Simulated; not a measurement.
# Ba3Mn: a trial structure relaxed, part 3 of 4

Where does Ba3Mn go from the start given, Cu3Au (L1_2) type (Pm-3m, No. 221)?

DFT PBE, scalar-relativistic, plane waves, PAW. The steps go on from the part before.

**5. Reference for the rattle test**

File input.yaml:

```yaml
crystal:
  lattice:
    - [-5.6855210441, 0.0, 0.0]
    - [0.0, 0.0, -5.6855210441]
    - [0.0, -11.3710420882, 0.0]
  atoms:
    - { symbol: Ba, position: [0.0, 0.5, 0.75], spin: -0.18 }
    - { symbol: Ba, position: [0.0, 0.5, 0.25], spin: -0.18 }
    - { symbol: Ba, position: [0.5, 0.5, 0.5], spin: -0.18 }
    - { symbol: Ba, position: [0.5, 0.5, 0.0], spin: -0.18 }
    - { symbol: Ba, position: [0.5, 1.0, 0.75], spin: -0.18 }
    - { symbol: Ba, position: [0.5, 1.0, 0.25], spin: -0.18 }
    - { symbol: Mn, position: [0.0, 1.0, 0.5], spin: 5.0 }
    - { symbol: Mn, position: [1.0, 1.0, 0.0], spin: 5.0 }
basis:
  ecutwfc: 420
kpoints:
  mp_grid: { grid: [4, 4, 2] }
hamiltonian:
  xc: pbe
scf:
  occupations: { method: gaussian, width: 0.1 }
output:
  forces: true
  stress: true
  eigenvalues: true
  populations: true
magnetization:
  spin_polarized: true
```

The run is started by

```console
$ dft run input.yaml --threads 1 --pin off --max-ram 2560MiB --backend cpu --events-out ev --progress --plain --runs-dir out
```

What it wrote:

```text
[... 42 lines left out ...]
SCF 1 converged in 13 iterations: F = -43491.028166 eV  dr2 = 1.05e-8
the search or the solves at the SCF's close seem to have found levels that the self-consistency loop had missed (the run counts 2). By its estimate they hold under 1e-12 electrons; where the run keeps them, the occupations were computed again with them
SCF converged after 13 iterations
Magnetization: 7.5736 μB (48.7868 up, 41.2132 down)
Absolute magnetization: 10.8580 μB (∫|ρ↑−ρ↓|, with the PAW one-centre terms)
Spin contamination: 1.6111 ħ² per cell (⟨S²⟩ above its minimum at these occupations)
Per-site moments (μB) at R_I (Å): [(-0.15296321334866514, 1.6583615750055458), (-0.15296321334866503, 1.6583615750055458), (-0.15296316152050318, 1.6583615750055458), (-0.15296316152050324, 1.6583615750055458), (-0.15296321334866525, 1.6583615750055458), (-0.15296321334866506, 1.6583615750055458), (4.587123446335252, 1.6583615750055458), (4.587123446335252, 1.6583615750055458)]
Free energy (F): -43491.028166 eV
Harris-Foulkes:  -43491.028166 eV  (|F-HF|=9.24e-9)
Internal energy: -43490.968558 eV  (E = F + TS)
E sigma→0 (E₀):  -43490.998362 eV
Entropy (-TS):   -0.059608 eV (-7.451 meV/atom)
Fermi energy:    7.268738 eV
--- Per-component energies (eV) ---
  E_band       = -1129.415821
  E_kinetic    = 1596.980600
  E_local      = -7865.244756  (includes V_loc(G=0)·N_el)
  E_nonlocal   = 848.386822
  E_hartree    = 3103.656505
  E_xc         = -1221.208478
  E_vxc        = -1085.659943  (∫ρ·V_xc dr)
  E_paw        = -33967.879175  (= ΣΔE_a)
  E_vpaw       = -831.200695  (= ΣTr[D̂ρ^β])
  E_aug_tail   = -0.000029  (compensation charges beyond the density's cutoff)
  E_ewald      = -5985.660048
  E_smearing   = -0.059608  (= −TS)
  E_closure    = 0.000000  (closes the sum)
  Σ components = -43491.028166   (vs F -43491.028166, Δ=0.00e0)
--- Forces (eV/Å), atoms counted from 1 ---
  atom   1  Ba     0.00000000     0.00000000     0.00000000
  atom   2  Ba     0.00000000     0.00000000     0.00000000
  atom   3  Ba    -0.00000000    -0.00000000     0.00000000
  atom   4  Ba    -0.00000000     0.00000000    -0.00000000
  atom   5  Ba    -0.00000000     0.00000000     0.00000000
  atom   6  Ba    -0.00000000     0.00000000     0.00000000
  atom   7  Mn     0.00000000     0.00000000     0.00000000
  atom   8  Mn     0.00000000     0.00000000     0.00000000
  max |Σ_I F_I| component: 1.03e-25 eV/Å
--- Stress (GPa, compression-positive) ---
       -0.006268       0.000000       0.000000
        0.000000      -0.006268       0.000000
        0.000000       0.000000      -0.006268
  P = ⅓ Tr σ = -0.0063 GPa (-0.063 kbar)
--- Band table (eV; the first three rows and the last of 24) ---
  k-point 0 ↑: bands = ["-74.6866", "-74.6866", "-43.4229", "-43.4229", "-43.4229", "-43.4229", "-43.4229", "-43.4229", "-21.2961", "-21.2479", "-21.1995", "-21.1509", "-21.1509", "-21.1504", "-6.8353", "-6.8353", "-6.8353", "-6.7010", "-6.7010", "-6.5019", "-6.5012", "-6.3999", "-6.3999", "-6.3419", "-6.3183", "-6.3183", "-6.3183", "-6.1584", "-6.1584", "-6.0846", "-6.0846", "-6.0846", "3.6179", "4.1456", "4.1456", "4.1866", "4.1866", "4.1866", "4.1924", "4.2005", "4.2077", "4.2451", "4.2451", "4.6754", "5.6675", "5.7603", "6.8148", "7.5778", "7.5778", "7.6207", "7.6207", "7.6888", "7.6888", "7.6888", "7.9204", "8.7358", "9.0489", "9.0489", "9.0489", "9.3114", "9.3114"]
  k-point 1 ↑: bands = ["-74.6866", "-74.6866", "-43.4229", "-43.4229", "-43.4229", "-43.4229", "-43.4229", "-43.4229", "-21.2777", "-21.2777", "-21.1695", "-21.1695", "-21.1506", "-21.1506", "-6.7784", "-6.7784", "-6.7784", "-6.7784", "-6.7447", "-6.7447", "-6.3461", "-6.3461", "-6.3461", "-6.3461", "-6.3301", "-6.3301", "-6.2173", "-6.2173", "-6.1243", "-6.1243", "-6.1243", "-6.1243", "3.9854", "3.9854", "4.1777", "4.1777", "4.1935", "4.1935", "4.1954", "4.1954", "4.2154", "4.2154", "4.2154", "4.2154", "6.0077", "6.0077", "6.9352", "6.9352", "7.7004", "7.7004", "7.7004", "7.7004", "7.7909", "7.7909", "8.0012", "8.0012", "8.9577", "8.9577", "8.9577", "8.9577", "9.0334"]
  k-point 2 ↑: bands = ["-74.6866", "-74.6866", "-43.4229", "-43.4229", "-43.4229", "-43.4229", "-43.4229", "-43.4229", "-21.2777", "-21.2336", "-21.1992", "-21.1695", "-21.1646", "-21.1506", "-6.7814", "-6.7784", "-6.7784", "-6.7447", "-6.6575", "-6.6289", "-6.4423", "-6.4193", "-6.3990", "-6.3461", "-6.3461", "-6.3301", "-6.2410", "-6.2173", "-6.1614", "-6.1522", "-6.1243", "-6.1243", "3.9854", "4.1777", "4.1935", "4.1954", "4.2154", "4.2154", "4.2184", "4.2209", "4.2212", "4.2430", "4.2441", "4.7684", "6.0077", "6.1516", "6.9352", "7.1134", "7.1832", "7.4143", "7.7004", "7.7004", "7.7909", "8.0012", "8.1909", "8.5431", "8.6226", "8.9577", "8.9577", "9.0334", "9.3352"]
  k-point 11 ↓: bands = ["-70.1621", "-70.1621", "-38.9792", "-38.9792", "-38.9792", "-38.9792", "-38.9792", "-38.9792", "-21.2449", "-21.2449", "-21.2448", "-21.2448", "-21.2448", "-21.2448", "-7.1074", "-7.1074", "-6.8377", "-6.8377", "-6.7348", "-6.7348", "-6.7348", "-6.7348", "-6.3351", "-6.3351", "-6.2400", "-6.2400", "-6.2400", "-6.2400", "-6.1959", "-6.1959", "-6.1355", "-6.1355", "5.2444", "5.2444", "6.5361", "6.5361", "6.5361", "6.5361", "6.7731", "6.7731", "7.7904", "7.7904", "7.9057", "7.9057", "7.9057", "7.9057", "7.9521", "7.9521", "8.0460", "8.0460", "8.0504", "8.0504", "8.2395", "8.2395", "8.2395", "8.2395", "8.8388", "8.8388", "9.1182", "9.1182", "9.1182"]
--- Löwdin populations: 8 sites ---
  site symbol       q [e]    m [muB]
     0     Ba      9.1250    -0.0863
     1     Ba      9.1250    -0.0863
     2     Ba      9.1250    -0.0863
     3     Ba      9.1250    -0.0863
     4     Ba      9.1250    -0.0863
     5     Ba      9.1250    -0.0863
     6     Mn     14.9998     4.5760
     7     Mn     14.9998     4.5760
  spilling = 0.058339 (of n_electrons = 90.000000)
```

Run time: 28 s. Hardware: 1 thread of Intel Xeon 6975P-C (Granite Rapids), shared host; peak memory 0.93 GiB.

Per atom:

| atom | moment in the atom's sphere (μB) | Löwdin electrons |
| --- | --- | --- |
| Ba1 | -0.15 | 9.13 |
| Ba2 | -0.15 | 9.13 |
| Ba3 | -0.15 | 9.13 |
| Ba4 | -0.15 | 9.13 |
| Ba5 | -0.15 | 9.13 |
| Ba6 | -0.15 | 9.13 |
| Mn7 | 4.59 | 15.00 |
| Mn8 | 4.59 | 15.00 |

The Löwdin counts miss 5.25 of the 90 electrons, which the atomic orbitals do not span, so they are no charges.

The cell is 2 times the relaxed one, so that distortions of longer period can show.

(Part 3 of 4 ends here.)
